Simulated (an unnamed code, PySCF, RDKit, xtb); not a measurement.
# Solving CH4ClFSiTe, step by step, part 2 of 2

Only the formula CH4ClFSiTe is given. Aim: find the structure of lowest free energy at 600 K, then its properties.

xtb, the unnamed code and PySCF; isolated molecules.

## (11) c589a at MP2/def2-TZVPP

File input.yaml:

```yaml
crystal:
  periodic: [false, false, false]
  atoms:
    - symbol: C
      position_ang: [-1.008583, 0.497675, 0.098719]
    - symbol: Cl
      position_ang: [2.036642, 1.406003, 0.618319]
    - symbol: F
      position_ang: [1.004719, 0.021832, -1.802318]
    - symbol: Si
      position_ang: [0.509422, 1.144525, -0.741062]
    - symbol: Te
      position_ang: [0.235947, 3.342920, -1.863389]
    - symbol: H
      position_ang: [-1.345323, 1.200055, 0.874491]
    - symbol: H
      position_ang: [-1.820819, 0.362072, -0.631556]
    - symbol: H
      position_ang: [-0.788720, -0.475153, 0.565390]
    - symbol: H
      position_ang: [-1.055631, 2.753924, -2.736962]
basis:
  gaussian:
    orbitals: def2-TZVPP
correlation:
  method: mp2
  frozen_orbitals: {H: 0, Si: 5, C: 1, F: 1, Cl: 5, Te: 4}
```

The run is started by

```
$ dft run input.yaml --threads 2 --pin off --max-ram 4350MiB --events-out events.jsonl --progress --plain --runs-dir runs
```

Output (excerpt; [...] marks lines left out):

```text
Warning: RAYON_NUM_THREADS=2 ignored (pool sized by the plan → 2); use --threads N
Functional definition: HF
  name "HF"
[...]
1666 factors; integrals over basis functions are off by at most 1.0e-3 eV
[...]
mean field -31437.71643251 eV, -1155.3147696451 hartree, gradient 3.0e-6 eV, S^2 0.000000; 0 other end points of the search recorded, 0 dependent functions left out
16 core orbitals not correlated: weight in the atoms' cores, before any rotation towards them, 1.000 or more for the frozen orbitals, at most 0.000 for the correlated occupied ones
reference -31437.71643251 eV, -1155.3147696451 hartree; 21, 21 occupied and 215, 215 virtual orbitals, 1666 factors
second order -32.63551474 eV of doubles, -0.00000000 eV of singles
Total energy: -31470.35194725 eV, -1156.5141026906 hartree
```

Wall time 9 s (2 threads of Arm Neoverse V1, shared host); peak memory 0.69 GiB.

## (12) c525a at CCSD(T)/def2-SVP

File input.yaml:

```yaml
crystal:
  periodic: [false, false, false]
  atoms:
    - {symbol: C, position_ang: [-1.403509, 1.148764, -0.133619]}
    - {symbol: Cl, position_ang: [0.609550, 3.249178, -1.424147]}
    - {symbol: F, position_ang: [-0.482907, 0.845357, -2.802699]}
    - {symbol: Si, position_ang: [0.011983, 1.279400, -1.319424]}
    - {symbol: Te, position_ang: [1.920459, -0.246243, -0.845152]}
    - {symbol: H, position_ang: [-2.210957, 1.834066, -0.435027]}
    - {symbol: H, position_ang: [-1.789185, 0.118635, -0.117234]}
    - {symbol: H, position_ang: [-1.077496, 1.417851, 0.882128]}
    - {symbol: H, position_ang: [2.175666, 0.534006, 0.603945]}
basis:
  gaussian:
    orbitals: def2-SVP
correlation:
  method: ccsd_t
  frozen_orbitals: {H: 0, Si: 5, C: 1, F: 1, Cl: 5, Te: 4}
```

The run is started by

```
$ dft run input.yaml --threads 2 --pin off --max-ram 4350MiB --events-out events.jsonl --progress --plain --runs-dir runs
```

Output (excerpt; [...] marks lines left out):

```text
Warning: RAYON_NUM_THREADS=2 ignored (pool sized by the plan → 2); use --threads N
[... 2 set-up lines as earlier in the session ...]
[...]
1138 factors; integrals over basis functions are off by at most 1.1e-3 eV
[...]
mean field -31425.35051217 eV, -1154.8603304548 hartree, gradient 1.1e-6 eV, S^2 0.000000; 0 other end points of the search recorded, 0 dependent functions left out
16 core orbitals not correlated: weight in the atoms' cores, before any rotation towards them, 1.000 or more for the frozen orbitals, at most 0.000 for the correlated occupied ones
reference -31425.35051217 eV, -1154.8603304548 hartree; 21, 21 occupied and 73, 73 virtual orbitals, 1138 factors
second order -18.35619459 eV of doubles, -0.00000000 eV of singles
cycle   1  -19.11492938 eV  change   -7.6e-1 eV  update   9.7e-2
[...]
cycle   8  -19.63518540 eV  change    1.9e-5 eV  update   4.2e-5
perturbative correction -0.47349908 eV, -0.0174007701 hartree
Total energy: -31445.45919665 eV, -1155.5993109791 hartree
```

Run time: 17 s. Hardware: 2 threads of Arm Neoverse V1, shared host.

## (13) Free energies and the winner

Energies in kcal/mol from c589a; G adds the thermal terms to the CCSD(T)/def2-SVP + MP2/def2-TZVPP - MP2/def2-SVP energy. The columns left of the relaxed level are at the tight-binding geometries.

```csv
label,SMILES,spin,GFN2-xTB,HF/STO-3G,r2SCAN-D4/def2-SVP,PBE0-D3(BJ)/def2-SVP,HF/def2-SVP,MP2/def2-SVP,CCSD(T)/def2-SVP + MP2/def2-TZVPP - MP2/def2-SVP,G,share at equilibrium,T1
c589a,C[Si@](F)(Cl)[TeH],singlet,0.0,0.0,0.0,0.0,0.0,0.0,0.0,0.0,56.2 %,0.010
c525a,C[Si@](F)(Cl)[TeH],singlet,0.1,0.4,0.5,0.5,0.4,0.5,0.6,0.3,43.8 %,0.010
c599b,C[Te][Si@H](F)Cl,singlet,-0.1,10.8,14.8,14.4,13.9,13.8,12.0,11.7,< 0.1 %,0.010
```

Lowest found: c589a, `C[Si@](F)(Cl)[TeH]`, a singlet of point group C1. Bond lengths: C1–Si4 1.851 Å, Cl2–Si4 2.061 Å, F3–Si4 1.622 Å, Si4–Te5 2.483 Å, C1–H6 1.099 Å, C1–H7 1.101 Å, C1–H8 1.101 Å, Te5–H9 1.667 Å. Some angles: C1–Si4–Cl2 110.7°, C1–Si4–F3 107.8°, C1–Si4–Te5 115.1°, Cl2–Si4–F3 107.0°, Cl2–Si4–Te5 105.5°, F3–Si4–Te5 110.5°, Si4–C1–H6 110.4°, Si4–C1–H7 110.3°, Si4–C1–H8 109.7°, Si4–Te5–H9 90.5°.

```xyz
9

C    -1.0086    0.4977    0.0987
Cl    2.0366    1.4060    0.6183
F     1.0047    0.0218   -1.8023
Si    0.5094    1.1445   -0.7411
Te    0.2359    3.3429   -1.8634
H    -1.3453    1.2001    0.8745
H    -1.8208    0.3621   -0.6316
H    -0.7887   -0.4752    0.5654
H    -1.0556    2.7539   -2.7370
```

## (14) Density, orbitals and dipole (PBE0/def2-SVPD)

File input.yaml:

```yaml
crystal:
  periodic: [false, false, false]
  atoms:
    - {symbol: C, position_ang: [-1.008583, 0.497675, 0.098719]}
    - {symbol: Cl, position_ang: [2.036642, 1.406003, 0.618319]}
    - {symbol: F, position_ang: [1.004719, 0.021832, -1.802318]}
    - {symbol: Si, position_ang: [0.509422, 1.144525, -0.741062]}
    - {symbol: Te, position_ang: [0.235947, 3.342920, -1.863389]}
    - {symbol: H, position_ang: [-1.345323, 1.200055, 0.874491]}
    - {symbol: H, position_ang: [-1.820819, 0.362072, -0.631556]}
    - {symbol: H, position_ang: [-0.788720, -0.475153, 0.565390]}
    - {symbol: H, position_ang: [-1.055631, 2.753924, -2.736962]}
basis:
  gaussian: {orbitals: def2-SVPD}
hamiltonian: {xc: {name: PBE0}}
output: {forces: true, orbitals: {seedname: orbitals}}
```

The run is started by

```
$ dft run input.yaml --threads 2 --pin off --max-ram 4350MiB --events-out events.jsonl --progress --plain --runs-dir runs
```

Output (excerpt; [...] marks lines left out):

```text
Warning: RAYON_NUM_THREADS=2 ignored (pool sized by the plan → 2); use --threads N
[... 2 set-up lines as earlier in the session ...]
[...]
1658 factors; integrals over basis functions are off by at most 1.1e-3 eV
[...]
mean field -31496.73819717 eV, -1157.4837794901 hartree, gradient 2.6e-5 eV, S^2 0.000000; 0 other end points of the search recorded, 0 dependent functions left out
[...]
Atom 4 at     0.235947     3.342920    -1.863389 Å, force     0.024215     0.065784    -0.043875 eV/Å
Atom 5 at    -1.345323     1.200055     0.874491 Å, force     0.014533    -0.018346    -0.022082 eV/Å
Atom 6 at    -1.820819     0.362072    -0.631556 Å, force     0.028120     0.009948     0.012142 eV/Å
Atom 7 at    -0.788720    -0.475153     0.565390 Å, force    -0.013917     0.021891    -0.007728 eV/Å
Atom 8 at    -1.055631     2.753924    -2.736962 Å, force     0.000930    -0.010832     0.008122 eV/Å
Dipole moment:    -0.455375     0.057834     0.099275 e Å
```

Run time: 7.5 s. Hardware: 2 threads of Arm Neoverse V1, shared host.

## (15) Frequencies after a tight-binding relaxation (GFN2-xTB)

File start.xyz:

```xyz
9
c589a
C     -1.008583     0.497675     0.098719
Cl     2.036642     1.406003     0.618319
F      1.004719     0.021832    -1.802318
Si     0.509422     1.144525    -0.741062
Te     0.235947     3.342920    -1.863389
H     -1.345323     1.200055     0.874491
H     -1.820819     0.362072    -0.631556
H     -0.788720    -0.475153     0.565390
H     -1.055631     2.753924    -2.736962
```

The run is started by

```
$ xtb start.xyz --gfn 2 --ohess tight
```

Output (excerpt; [...] marks lines left out):

```text
[...]
         ::                     SUMMARY                     ::
         :::::::::::::::::::::::::::::::::::::::::::::::::::::
         :: total energy             -18.390847205972 Eh    ::
         :: gradient norm              0.000044641550 Eh/a0 ::
         :: HOMO-LUMO gap              4.375207030416 eV    ::
         ::.................................................::
         :: SCC energy               -18.484692276599 Eh    ::
         :: -> isotropic ES            0.033562614135 Eh    ::
         :: -> anisotropic ES         -0.001518582526 Eh    ::
         :: -> anisotropic XC         -0.001327836949 Eh    ::
         :: -> dispersion             -0.007459154257 Eh    ::
         :: repulsion energy           0.093845070627 Eh    ::
         :: add. restraining           0.000000000000 Eh    ::
         :: total charge               0.000000000000 e     ::
         :::::::::::::::::::::::::::::::::::::::::::::::::::::
[...]
          | TOTAL ENERGY              -18.390847206075 Eh   |
          | TOTAL ENTHALPY            -18.333536773413 Eh   |
          | TOTAL FREE ENERGY         -18.378972430138 Eh   |
          | GRADIENT NORM               0.000044604358 Eh/α |
[...]
```

## (16) Electronic excitations (TD-CAM-B3LYP/def2-SVPD)

An in-house driver calls PySCF's response routines at TD-CAM-B3LYP/def2-SVPD; it has no typed input.

Output:

```text
coarse grid: 41128 points
cycle   1  E = -1156.1676594944  dE = -2.628e+01  |g| = 2.722e+00  |ddm| = 1.099e+01
cycle   2  E = -1154.8788673389  dE =  1.289e+00  |g| = 2.739e+00  |ddm| = 2.465e+01
cycle   3  E = -1157.6574066972  dE = -2.779e+00  |g| = 6.607e-01  |ddm| = 2.284e+01
cycle   4  E = -1157.8336595159  dE = -1.763e-01  |g| = 2.652e-01  |ddm| = 1.438e+00
cycle   5  E = -1157.8505533096  dE = -1.689e-02  |g| = 7.783e-02  |ddm| = 3.860e-01
cycle   6  E = -1157.8521082457  dE = -1.555e-03  |g| = 2.220e-02  |ddm| = 1.404e-01
cycle   7  E = -1157.8522278311  dE = -1.196e-04  |g| = 9.941e-03  |ddm| = 3.654e-02
cycle   8  E = -1157.8522475595  dE = -1.973e-05  |g| = 3.499e-03  |ddm| = 1.281e-02
cycle   9  E = -1157.8522504293  dE = -2.870e-06  |g| = 6.333e-04  |ddm| = 4.988e-03
final grid: 82016 points
cycle  10  E = -1157.8523083249  dE = -1.470e-07  |g| = 5.794e-04  |ddm| = 3.101e-03
cycle  11  E = -1157.8523083277  dE = -2.725e-09  |g| = 6.371e-04  |ddm| = 1.293e-03
cycle  12  E = -1157.8523084008  dE = -7.315e-08  |g| = 7.833e-05  |ddm| = 5.858e-04
cycle  13  E = -1157.8523084023  dE = -1.451e-09  |g| = 1.694e-05  |ddm| = 1.035e-04
cycle  14  E = -1157.8523084025  dE = -2.408e-10  |g| = 7.138e-06  |ddm| = 6.459e-05
converged SCF energy = -1157.8523084025

Static polarisability (au): isotropic 92.396, principal 77.598 90.358 109.233

Singlet excitations
state   eV       nm        f      main configurations
  1   4.3631    284.2   0.00014   H->L 0.97
  2   5.2079    238.1   0.02553   H->L+1 0.93
  3   6.1527    201.5   0.01832   H->L+4 0.64, H->L+2 0.15
  4   6.4852    191.2   0.00489   H-1->L 0.48, H->L+6 0.33
  5   6.8481    181.0   0.01436   H->L+3 0.28, H->L+2 0.23, H-1->L+1 0.12
  6   6.8690    180.5   0.00425   H->L+3 0.61, H-1->L+1 0.11
  7   6.9606    178.1   0.05403   H->L+2 0.40, H->L+6 0.20, H-1->L+1 0.19
  8   7.0863    175.0   0.06528   H->L+5 0.35, H->L+7 0.32, H->L+4 0.15

Triplet excitations (Tamm-Dancoff, eV): 3.9361 4.7386 5.6418
```

The roots found:

```
excited state  energy (eV)  strength
            1        4.363    0.0001
            2        5.208    0.0255
            3        6.153    0.0183
            4        6.485    0.0049
            5        6.848    0.0144
            6        6.869    0.0043
            7        6.961    0.0540
            8        7.086    0.0653
```

## (17) The cation at the same geometry (PBE0/def2-SVPD)

Changes to input.yaml since step 14:

```diff
@@ -13,4 +13,9 @@
 basis:
-  gaussian: {orbitals: def2-SVPD}
-hamiltonian: {xc: {name: PBE0}}
-output: {forces: true, orbitals: {seedname: orbitals}}
+  gaussian:
+    orbitals: def2-SVPD
+total_charge: 1
+magnetization:
+  spin_polarized: true
+  initial_magnetization: 1
+hamiltonian:
+  xc: pbe0
```

The run is started by

```
$ dft run input.yaml --threads 2 --pin off --max-ram 4350MiB --events-out events.jsonl --progress --plain --runs-dir runs
```

Output (excerpt; [...] marks lines left out):

```text
Warning: RAYON_NUM_THREADS=2 ignored (pool sized by the plan → 2); use --threads N
[... 2 set-up lines as earlier in the session ...]
[...]
1566 factors; their error is unknown
[...]
mean field -31487.82068465 eV, -1157.1560669493 hartree, gradient 7.6e-5 eV, S^2 0.753858; 2 other end points of the search recorded, 0 dependent functions left out
reference -31487.82072962 eV, -1157.1560686020 hartree; 37, 36 occupied and 124, 125 virtual orbitals, 1566 factors
Total energy: -31487.82072962 eV, -1157.1560686020 hartree
```

Wall time 12 s (2 threads of Arm Neoverse V1, shared host); peak memory 0.68 GiB.

Difference from the parent: 8.92 eV.

## (18) The anion at the same geometry (PBE0/def2-SVPD)

Changes to input.yaml since step 17:

```diff
@@ -15,3 +15,4 @@
     orbitals: def2-SVPD
-total_charge: 1
+hamiltonian:
+  xc: {name: PBE0}
 magnetization:
@@ -19,3 +20,4 @@
   initial_magnetization: 1
-hamiltonian:
-  xc: pbe0
+total_charge: -1
+scf:
+  lower_state_search: "off"
```

The run is started by

```
$ dft run input.yaml --threads 2 --pin off --max-ram 4350MiB --events-out events.jsonl --progress --plain --runs-dir runs
```

Output (excerpt; [...] marks lines left out):

```text
Warning: RAYON_NUM_THREADS=2 ignored (pool sized by the plan → 2); use --threads N
[... 2 set-up lines as earlier in the session ...]
[...]
1658 factors; integrals over basis functions are off by at most 1.1e-3 eV
[...]
mean field -31496.15780187 eV, -1157.4624503560 hartree, gradient 7.6e-6 eV, S^2 0.751756; 0 other end points of the search recorded, 0 dependent functions left out
reference -31496.15785240 eV, -1157.4624522133 hartree; 38, 37 occupied and 123, 124 virtual orbitals, 1658 factors
Total energy: -31496.15785240 eV, -1157.4624522133 hartree
Checks for a lower state left out: stability, starts, cluster_reference, orbital_swaps, neighbouring_geometries, increment
```

Wall time 16 s (2 threads of Arm Neoverse V1, shared host); peak memory 0.66 GiB.

Parent less the species with the added electron: -0.58 eV. The extra electron isn't bound at this geometry, so the number measures the basis, not the molecule.

## (19) The triplet at the same geometry (PBE0/def2-SVPD)

Changes to input.yaml since step 18:

```diff
@@ -15,9 +15,6 @@
     orbitals: def2-SVPD
-hamiltonian:
-  xc: {name: PBE0}
 magnetization:
   spin_polarized: true
-  initial_magnetization: 1
-total_charge: -1
-scf:
-  lower_state_search: "off"
+  initial_magnetization: 2
+hamiltonian:
+  xc: pbe0
```

The run is started by

```
$ dft run input.yaml --threads 2 --pin off --max-ram 4350MiB --events-out events.jsonl --progress --plain --runs-dir runs
```

Output (excerpt; [...] marks lines left out):

```text
Warning: RAYON_NUM_THREADS=2 ignored (pool sized by the plan → 2); use --threads N
[... 2 set-up lines as earlier in the session ...]
[...]
1658 factors; integrals over basis functions are off by at most 1.1e-3 eV
[...]
mean field -31492.69582480 eV, -1157.3352250453 hartree, gradient 4.7e-5 eV, S^2 2.005676; 4 other end points of the search recorded, 0 dependent functions left out
reference -31492.69587947 eV, -1157.3352270547 hartree; 38, 36 occupied and 123, 125 virtual orbitals, 1658 factors
Total energy: -31492.69587947 eV, -1157.3352270547 hartree
```

It took 17 s on 2 threads of Arm Neoverse V1, shared host; peak memory 0.69 GiB.

It lies 4.04 eV above the singlet.

## (20) Outcome

What follows sums up all 2 parts.

| quantity | value |
| --- | --- |
| lowest structure found | C[Si@](F)(Cl)[TeH], singlet, C1 |
| next finalist | C[Si@](F)(Cl)[TeH], singlet, 0.3 kcal/mol higher in G |
| share at equilibrium, among the finalists | 56.2 % |
| funnel | 157 starts, 140 minima at GFN2-xTB, 19 screening runs, 2 rescued, 4 relaxed, 3 ranked |
| harmonic wavenumbers, lowest and highest (PBE0-D3(BJ)/def2-SVP) | 107 and 3187 cm⁻¹ |
| rotational constants, same geometry | 0.0805, 0.02961, 0.02633 cm⁻¹ |
| dipole moment (PBE0/def2-SVPD) | 2.26 D |
| HOMO energy (PBE0/def2-SVPD) | -6.86 eV |
| LUMO energy (PBE0/def2-SVPD) | -0.93 eV |
| HOMO–LUMO gap (PBE0/def2-SVPD) | 5.93 eV |
| lowest excitation (TD-CAM-B3LYP/def2-SVPD) | 4.36 eV (f = 0.000) |
| strongest of the states computed, same level | 7.09 eV (f = 0.065) |
| lowest triplet excitation, same level, Tamm-Dancoff | 3.94 eV |
| vertical ionisation energy | 8.92 eV |
| vertical electron affinity | -0.58 eV (unbound: the value depends on the basis) |
| vertical triplet less singlet | +4.04 eV |

What this shows: The search ends on `C[Si@](F)(Cl)[TeH]`. The next finalist is drawn with the same bonds. At 0.3 kcal/mol the two aren't resolved. HF/STO-3G, r2SCAN-D4/def2-SVP, PBE0-D3(BJ)/def2-SVP, HF/def2-SVP and MP2/def2-SVP already put its bonding pattern lowest among the structures in one piece; GFN2-xTB favours the singlet C[Te][Si@H](F)Cl (c599a, not a finalist). Spin-orbit coupling, which matters for elements this heavy, is left out. 12 minima inside the window were never screened. The search is not exhaustive (a finite list of starts, one conformer a finalist), so a lower isomer can't be ruled out. Patterns outside the rules of the enumeration were met only by chance.
